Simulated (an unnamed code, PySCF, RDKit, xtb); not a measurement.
# CH2AlGeO: from the formula to a structure, part 2 of 2

Task: start from the formula CH2AlGeO (odd number of electrons), draw up candidate structures, narrow them down in stages, and characterise the one that lies lowest at 298.15 K.

xtb, the unnamed code and PySCF; isolated molecules.

### 11 c180b at MP2/def2-TZVPP

Input file input.yaml:

```yaml
crystal:
  periodic: [false, false, false]
  atoms:
    - {symbol: C, position_ang: [1.119156, -0.582183, 3.123029]}
    - {symbol: Al, position_ang: [0.039119, -0.556079, 1.438308]}
    - {symbol: Ge, position_ang: [1.668410, 1.282558, 2.529650]}
    - {symbol: O, position_ang: [0.774494, 0.998275, 0.985270]}
    - {symbol: H, position_ang: [0.694029, -0.714618, 4.132988]}
    - {symbol: H, position_ang: [1.977711, -1.279855, 3.036722]}
basis:
  gaussian:
    orbitals: def2-TZVPP
magnetization:
  spin_polarized: true
  initial_magnetization: 1
correlation:
  method: mp2
  frozen_orbitals: {Al: 5, C: 1, Ge: 9, O: 1, H: 0}
```

The run is started by

```sh
$ dft run input.yaml --threads 2 --pin off --max-ram 4350MiB --events-out events.jsonl --progress --plain --runs-dir runs
```

The log of the run, shortened:

```text
Warning: RAYON_NUM_THREADS=2 ignored (pool sized by the plan → 2); use --threads N
Functional definition: HF
  name "HF"
[...]
1123 factors; integrals over basis functions are off by at most 7.9e-4 eV
[...]
mean field -66157.79302378 eV, -2431.2540502612 hartree, gradient 2.9e-6 eV, S^2 0.784908; 2 other end points of the search recorded, 0 dependent functions left out
16 core orbitals not correlated: weight in the atoms' cores, before any rotation towards them, 1.000 or more for the frozen orbitals, at most 0.000 for the correlated occupied ones
reference -66157.79302378 eV, -2431.2540502612 hartree; 15, 14 occupied and 149, 150 virtual orbitals, 1123 factors
second order -18.77164691 eV of doubles, -0.00000000 eV of singles
Total energy: -66176.56467069 eV, -2431.9438955614 hartree
```

Wall time 6 s (2 threads of Intel Xeon 6975P-C (Granite Rapids), shared host).

### 12 c114b at CCSD(T)/def2-SVP

Input file input.yaml:

```yaml
crystal:
  periodic: [false, false, false]
  atoms:
    - {symbol: C, position_ang: [0.562766, 0.700515, 2.977423]}
    - {symbol: Al, position_ang: [1.854831, -0.731771, 2.876972]}
    - {symbol: Ge, position_ang: [-0.128372, 0.055301, 1.206878]}
    - {symbol: O, position_ang: [1.183759, -1.224392, 1.333628]}
    - {symbol: H, position_ang: [0.219866, 1.539068, 3.597535]}
    - {symbol: H, position_ang: [3.066606, -1.416270, 3.630708]}
basis:
  gaussian:
    orbitals: def2-SVP
magnetization:
  spin_polarized: true
  initial_magnetization: 1
correlation:
  method: ccsd_t
  frozen_orbitals: {Al: 5, C: 1, Ge: 9, O: 1, H: 0}
scf:
  omitted_lower_state_checks: [cluster_reference]
```

The run is started by

```sh
$ dft run input.yaml --threads 2 --pin off --max-ram 4350MiB --events-out events.jsonl --progress --plain --runs-dir runs
```

The log of the run, shortened:

```text
Warning: RAYON_NUM_THREADS=2 ignored (pool sized by the plan → 2); use --threads N
Functional definition: HF
  name "HF"
[...]
847 factors; integrals over basis functions are off by at most 9.7e-4 eV
[...]
mean field -66143.95918709 eV, -2430.7456661396 hartree, gradient 3.0e-6 eV, S^2 0.766161; 5 other end points of the search recorded, 0 dependent functions left out
16 core orbitals not correlated: weight in the atoms' cores, before any rotation towards them, 1.000 or more for the frozen orbitals, at most 0.000 for the correlated occupied ones
reference -66143.95918709 eV, -2430.7456661396 hartree; 15, 14 occupied and 57, 58 virtual orbitals, 847 factors
second order -15.22193055 eV of doubles, -0.00000000 eV of singles
cycle   1  -15.08412493 eV  change    1.4e-1 eV  update   1.3e-1
[...]
cycle  12  -15.77593171 eV  change   -1.9e-5 eV  update   1.7e-5
perturbative correction -0.54432098 eV, -0.0200034271 hartree
Total energy: -66160.27943977 eV, -2431.3454243637 hartree
Checks for a lower state left out: cluster_reference
```

Run time: 13 s. Hardware: 2 threads of Intel Xeon 6975P-C (Granite Rapids), shared host; peak memory 0.54 GiB.

### 13 The ranking

Energies in kcal/mol from c180b; G adds the thermal terms to the CCSD(T)/def2-SVP energy. The columns left of the relaxed level are at the tight-binding geometries.

```
label                SMILES     spin  GFN2-xTB  HF/STO-3G  r2SCAN-D4/def2-SVP  r2SCAN-D4/def2-SVP, relaxed  HF/def2-SVP  MP2/def2-SVP  CCSD(T)/def2-SVP     G  share at equilibrium     T1
c180b  [CH2]1[Al][O][Ge]1 ‡  doublet       0.0        0.0                 0.0                          0.0          0.0           0.0               0.0   0.0               100.0 %  0.022
c114b  [CH]1[AlH][O][Ge]1 ‡  doublet      10.1        5.1                17.9                         17.7          9.5          20.3              17.8  16.1               < 0.1 %  0.020
c927b   [OH][Al]1[CH]=[Ge]1  doublet      21.3       69.3                19.4                         18.6         21.6          20.5              18.3  17.8               < 0.1 %  0.028
```

‡ marks the bonded skeleton alone, with all bonds drawn single: no Lewis structure was assigned that passes a check against the bond lengths.

Lowest found: c180b, `[CH2]1[Al][O][Ge]1` ‡, a doublet of point group C1. Bond lengths: C1–Al2 2.001 Å, C1–Ge3 2.032 Å, Al2–O4 1.778 Å, Ge3–O4 1.807 Å, C1–H5 1.104 Å, C1–H6 1.110 Å. Angles: C1–Al2–O4 90.2°, Al2–C1–Ge3 83.6°, C1–Ge3–O4 88.4°, Al2–O4–Ge3 97.1°, Al2–C1–H5 124.3°, Al2–C1–H6 111.1°, Ge3–C1–H5 118.8°, Ge3–C1–H6 110.2°, H5–C1–H6 107.1°.

```xyz
6

C     1.1192   -0.5822    3.1230
Al    0.0391   -0.5561    1.4383
Ge    1.6684    1.2826    2.5297
O     0.7745    0.9983    0.9853
H     0.6940   -0.7146    4.1330
H     1.9777   -1.2799    3.0367
```

‡ marks the bonded skeleton alone, with all bonds drawn single: no Lewis structure was assigned that passes a check against the bond lengths.

### 14 Density, orbitals and dipole (PBE0/def2-TZVPD)

Input file input.yaml:

```yaml
crystal:
  periodic: [false, false, false]
  atoms:
    - {symbol: C, position_ang: [1.119156, -0.582183, 3.123029]}
    - {symbol: Al, position_ang: [0.039119, -0.556079, 1.438308]}
    - {symbol: Ge, position_ang: [1.668410, 1.282558, 2.529650]}
    - {symbol: O, position_ang: [0.774494, 0.998275, 0.985270]}
    - {symbol: H, position_ang: [0.694029, -0.714618, 4.132988]}
    - {symbol: H, position_ang: [1.977711, -1.279855, 3.036722]}
basis:
  gaussian: {orbitals: def2-TZVPD}
magnetization: {spin_polarized: true, initial_magnetization: 1}
hamiltonian: {xc: {name: PBE0}}
output: {forces: true, orbitals: {seedname: orbitals}}
```

The run is started by

```sh
$ dft run input.yaml --threads 2 --pin off --max-ram 4350MiB --events-out events.jsonl --progress --plain --runs-dir runs
```

The log of the run, shortened:

```text
Warning: RAYON_NUM_THREADS=2 ignored (pool sized by the plan → 2); use --threads N
Functional definition: PBE0
  name "PBE0"
[...]
1180 factors; their error is unknown
[...]
mean field -66219.88117361 eV, -2433.5357476826 hartree, gradient 7.2e-5 eV, S^2 0.757646; 2 other end points of the search recorded, 0 dependent functions left out
[...]
reference -66219.88120833 eV, -2433.5357489585 hartree; 31, 30 occupied and 161, 162 virtual orbitals, 1180 factors
[...]
Atom 1 at     0.039119    -0.556079     1.438308 Å, force     0.299553     0.397166     0.027688 eV/Å
Atom 2 at     1.668410     1.282558     2.529650 Å, force    -0.135266    -0.154872    -0.177897 eV/Å
Atom 3 at     0.774494     0.998275     0.985270 Å, force    -0.107253    -0.318274     0.270750 eV/Å
Atom 4 at     0.694029    -0.714618     4.132988 Å, force     0.099609     0.060527    -0.355380 eV/Å
Atom 5 at     1.977711    -1.279855     3.036722 Å, force    -0.252544     0.208638    -0.003348 eV/Å
Dipole moment:     0.032976    -0.224229     0.282168 e Å
```

Wall time 7.2 s (2 threads of Intel Xeon 6975P-C (Granite Rapids), shared host); peak memory 0.68 GiB.

### 15 Frequencies after a tight-binding relaxation (GFN2-xTB)

Input file start.xyz:

```xyz
6
c180b
C      1.119156    -0.582183     3.123029
Al     0.039119    -0.556079     1.438308
Ge     1.668410     1.282558     2.529650
O      0.774494     0.998275     0.985270
H      0.694029    -0.714618     4.132988
H      1.977711    -1.279855     3.036722
```

The run is started by

```sh
$ xtb start.xyz --gfn 2 --ohess tight --uhf 1
```

The log of the run, shortened:

```text
[...]
         ::                     SUMMARY                     ::
         :::::::::::::::::::::::::::::::::::::::::::::::::::::
         :: total energy             -10.216284775915 Eh    ::
         :: gradient norm              0.000124850152 Eh/a0 ::
         :: HOMO-LUMO gap              1.232664152619 eV    ::
         ::.................................................::
         :: SCC energy               -10.270385234699 Eh    ::
         :: -> isotropic ES            0.031837799921 Eh    ::
         :: -> anisotropic ES          0.001981484976 Eh    ::
         :: -> anisotropic XC         -0.000130289771 Eh    ::
         :: -> dispersion             -0.003522812827 Eh    ::
         :: repulsion energy           0.054100458784 Eh    ::
         :: add. restraining           0.000000000000 Eh    ::
         :: total charge               0.000000000000 e     ::
         :::::::::::::::::::::::::::::::::::::::::::::::::::::
[...]
          | TOTAL ENERGY              -10.216284775915 Eh   |
          | TOTAL ENTHALPY            -10.183857113941 Eh   |
          | TOTAL FREE ENERGY         -10.220011011089 Eh   |
          | GRADIENT NORM               0.000124945084 Eh/α |
[...]
```

### 16 Electronic excitations (TD-CAM-B3LYP/def2-SVPD)

Input file job.py:

```python
from pyscf import gto, dft, tdscf

system = gto.Mole()
system.atom = '''
C        1.119156      -0.582183       3.123029
Al       0.039119      -0.556079       1.438308
Ge       1.668410       1.282558       2.529650
O        0.774494       0.998275       0.985270
H        0.694029      -0.714618       4.132988
H        1.977711      -1.279855       3.036722
'''
system.spin = 1
system.basis = 'def2-svpd'
system.verbose = 3
system.max_memory = 3100
system.build()

calc0 = dft.UKS(system)
calc0.xc = 'cam-b3lyp'
calc0 = calc0.density_fit(auxbasis='def2-universal-jkfit')
calc0.grids.level = 2
calc0.max_cycle = 100
calc0.kernel()
if not calc0.converged:
    calc0 = calc0.newton().run(calc0.mo_coeff, calc0.mo_occ)

e_tot = calc0.e_tot
print('Final energy', e_tot)

td = calc0.TDA()
td.nstates = 5
td.kernel()
td.analyze()
roots = td.e * 27.211386
osc = td.oscillator_strength()
print('state   eV      nm      f')
for i, (w, f) in enumerate(zip(roots, osc), 1):
    print('%3d %9.4f %8.1f %9.5f' % (i, w, 1239.842 / w, f))
```

The run is started by

```sh
$ OMP_NUM_THREADS=2 python job.py
```

The log of the run:

```text
WARN: HOMO -0.164415028330529 >= LUMO -0.16441502833053

converged SCF energy = -2433.63795584405  <S^2> = 0.75820624  2S+1 = 2.0081895
Final energy -2433.6379558440517
Excitation energies (eV)
[1.95838546 2.81040912 2.98283455 3.155585   4.02875402]

** Excitation energies and oscillator strengths **
state   eV      nm      f
  1    1.9584    633.1   0.00263
  2    2.8104    441.2   0.04226
  3    2.9828    415.7   0.02706
  4    3.1556    392.9   0.10734
  5    4.0288    307.7   0.02146
```

The roots found:

```
excited state  energy (eV)  strength
            1        1.958    0.0026
            2        2.810    0.0423
            3        2.983    0.0271
            4        3.156    0.1073
            5        4.029    0.0215
```

### 17 The cation at the same geometry (PBE0/def2-TZVPD)

input.yaml, as its differences from that of step 14:

```diff
@@ -10,5 +10,6 @@
 basis:
-  gaussian: {orbitals: def2-TZVPD}
-magnetization: {spin_polarized: true, initial_magnetization: 1}
-hamiltonian: {xc: {name: PBE0}}
-output: {forces: true, orbitals: {seedname: orbitals}}
+  gaussian:
+    orbitals: def2-TZVPD
+total_charge: 1
+hamiltonian:
+  xc: {name: PBE0}
```

The run is started by

```sh
$ dft run input.yaml --threads 2 --pin off --max-ram 4350MiB --events-out events.jsonl --progress --plain --runs-dir runs
```

The log of the run, shortened:

```text
Warning: RAYON_NUM_THREADS=2 ignored (pool sized by the plan → 2); use --threads N
Functional definition: PBE0
  name "PBE0"
[...]
1180 factors; their error is unknown
[...]
mean field -66212.58940256 eV, -2433.2677800391 hartree, gradient 2.6e-5 eV, S^2 0.000000; 0 other end points of the search recorded, 0 dependent functions left out
reference -66212.58943378 eV, -2433.2677811864 hartree; 30, 30 occupied and 162, 162 virtual orbitals, 1180 factors
Total energy: -66212.58943378 eV, -2433.2677811864 hartree
```

It took 2.5 s on 2 threads of Intel Xeon 6975P-C (Granite Rapids), shared host.

Difference from the parent: 7.29 eV. Only this spin of the product was run; a higher spin can lie lower.

### 18 The anion at the same geometry (PBE0/def2-TZVPD)

input.yaml, as its differences from that of step 17:

```diff
@@ -12,4 +12,6 @@
     orbitals: def2-TZVPD
-total_charge: 1
+total_charge: -1
 hamiltonian:
   xc: {name: PBE0}
+scf:
+  lower_state_search: "off"
```

The run is started by

```sh
$ dft run input.yaml --threads 2 --pin off --max-ram 4350MiB --events-out events.jsonl --progress --plain --runs-dir runs
```

The log of the run, shortened:

```text
Warning: RAYON_NUM_THREADS=2 ignored (pool sized by the plan → 2); use --threads N
Functional definition: PBE0
  name "PBE0"
[...]
1180 factors; their error is unknown
[...]
mean field -66220.93094130 eV, -2433.5743259336 hartree, gradient 1.7e-6 eV, S^2 0.000000; 0 other end points of the search recorded, 0 dependent functions left out
reference -66220.93097427 eV, -2433.5743271452 hartree; 31, 31 occupied and 161, 161 virtual orbitals, 1180 factors
Total energy: -66220.93097427 eV, -2433.5743271452 hartree
Checks for a lower state left out: stability, starts, cluster_reference, orbital_swaps, neighbouring_geometries, increment
```

Run time: 1.9 s. Hardware: 2 threads of Intel Xeon 6975P-C (Granite Rapids), shared host.

Parent less the species with the added electron: 1.05 eV.

### 19 The quartet at the same geometry (PBE0/def2-TZVPD)

input.yaml, as its differences from that of step 18:

```diff
@@ -10,8 +10,4 @@
 basis:
-  gaussian:
-    orbitals: def2-TZVPD
-total_charge: -1
-hamiltonian:
-  xc: {name: PBE0}
-scf:
-  lower_state_search: "off"
+  gaussian: {orbitals: def2-TZVPD}
+magnetization: {spin_polarized: true, initial_magnetization: 3}
+hamiltonian: {xc: pbe0}
```

The run is started by

```sh
$ dft run input.yaml --threads 2 --pin off --max-ram 4350MiB --events-out events.jsonl --progress --plain --runs-dir runs
```

The log of the run, shortened:

```text
Warning: RAYON_NUM_THREADS=2 ignored (pool sized by the plan → 2); use --threads N
Functional definition: PBE0
  name "PBE0"
[...]
1180 factors; their error is unknown
[...]
mean field -66217.46052606 eV, -2433.4467905259 hartree, gradient 6.9e-5 eV, S^2 3.758613; 0 other end points of the search recorded, 0 dependent functions left out
reference -66217.46056145 eV, -2433.4467918263 hartree; 32, 29 occupied and 160, 163 virtual orbitals, 1180 factors
Total energy: -66217.46056145 eV, -2433.4467918263 hartree
```

Wall time 6.3 s (2 threads of Intel Xeon 6975P-C (Granite Rapids), shared host); peak memory 0.69 GiB.

It lies 2.42 eV above the doublet.

### 20 Stability of the SCF solution (PBE0/def2-SVP)

Input file mol.xyz:

```xyz
6

C      1.119156    -0.582183     3.123029
Al     0.039119    -0.556079     1.438308
Ge     1.668410     1.282558     2.529650
O      0.774494     0.998275     0.985270
H      0.694029    -0.714618     4.132988
H      1.977711    -1.279855     3.036722
```

Input file calc.py:

```python
from pyscf import gto, dft

system = gto.M(
    atom='mol.xyz',
    verbose=3,
    charge=0,
    max_memory=3100,
    spin=1,
    basis='def2-svp',
)

myscf = dft.UKS(system, xc='pbe0')
myscf = myscf.density_fit(auxbasis='def2-universal-jkfit')
myscf.grids.level = 3
myscf.max_cycle = 100
myscf.kernel()
if not myscf.converged:
    myscf = myscf.newton().run(myscf.mo_coeff, myscf.mo_occ)

e_final = myscf.e_tot
print('E = %.10f Eh' % e_final)
mo_i, mo_e, stable_i, stable_e = myscf.stability(internal=True, external=True, return_status=True)
print('stable: internal', stable_i, 'external', stable_e)
```

The run is started by

```sh
$ OMP_NUM_THREADS=2 python calc.py
```

The log of the run:

```text
WARN: HOMO -0.171587932131485 >= LUMO -0.171587932131485

converged SCF energy = -2433.04903329918  <S^2> = 0.75694527  2S+1 = 2.0069333
E = -2433.0490332992 Eh
<class 'pyscf.df.df_jk.DFUKS'> wavefunction is stable in the internal stability analysis
<class 'pyscf.df.df_jk.DFUKS'> wavefunction is stable in the real -> complex stability analysis
<class 'pyscf.df.df_jk.DFUKS'> wavefunction has an UHF/UKS -> GHF/GKS instability
stable: internal True external False
```

The stability test raises a flag; for an open shell a flag towards a general spinor solution can be the free rotation of the spin.

### 21 Outcome

This closing draws on all 2 parts.

```
                                                     quantity                                                                                 value
                                       lowest structure found                                                     [CH2]1[Al][O][Ge]1 ‡, doublet, C1
                                                next finalist                              [CH]1[AlH][O][Ge]1 ‡, doublet, 16.1 kcal/mol higher in G
                    share at equilibrium, among the finalists                                                                               100.0 %
                                                       funnel  109 starts, 47 minima at GFN2-xTB, 13 screening runs, 1 rescued, 5 relaxed, 3 ranked
harmonic wavenumbers, lowest and highest (r2SCAN-D4/def2-SVP)                                                                      75 and 3117 cm⁻¹
                          rotational constants, same geometry                                                          0.2792, 0.1099, 0.08026 cm⁻¹
                              dipole moment (PBE0/def2-TZVPD)                                                                                1.74 D
         HOMO energy (highest over α and β) (PBE0/def2-TZVPD)                                                                              -5.39 eV
          LUMO energy (lowest over α and β) (PBE0/def2-TZVPD)                                                                              -2.54 eV
                   lowest excitation (TD-CAM-B3LYP/def2-SVPD)                                                                   1.96 eV (f = 0.003)
                 strongest of the states computed, same level                                                                   3.16 eV (f = 0.107)
           vertical ionisation energy (to the singlet cation)                                                                               7.29 eV
                                   vertical electron affinity                                                                               1.05 eV
                                vertical quartet less doublet                                                                              +2.42 eV
```

What this shows: `[CH2]1[Al][O][Ge]1` ‡ comes out lowest. Among the finalists first place is clear (16.1 kcal/mol); structures outside the list aren't covered. GFN2-xTB, HF/STO-3G, r2SCAN-D4/def2-SVP, r2SCAN-D4/def2-SVP, relaxed, HF/def2-SVP and MP2/def2-SVP already put its bonding pattern lowest among the structures in one piece. The stability test raises a flag; for an open shell a flag towards a general spinor solution can be the free rotation of the spin. Lowest found is not proven lowest: the search is finite, and each finalist counts with one conformer. Patterns outside the rules of the enumeration were met only by chance.

‡ marks the bonded skeleton alone, with all bonds drawn single: no Lewis structure was assigned that passes a check against the bond lengths.
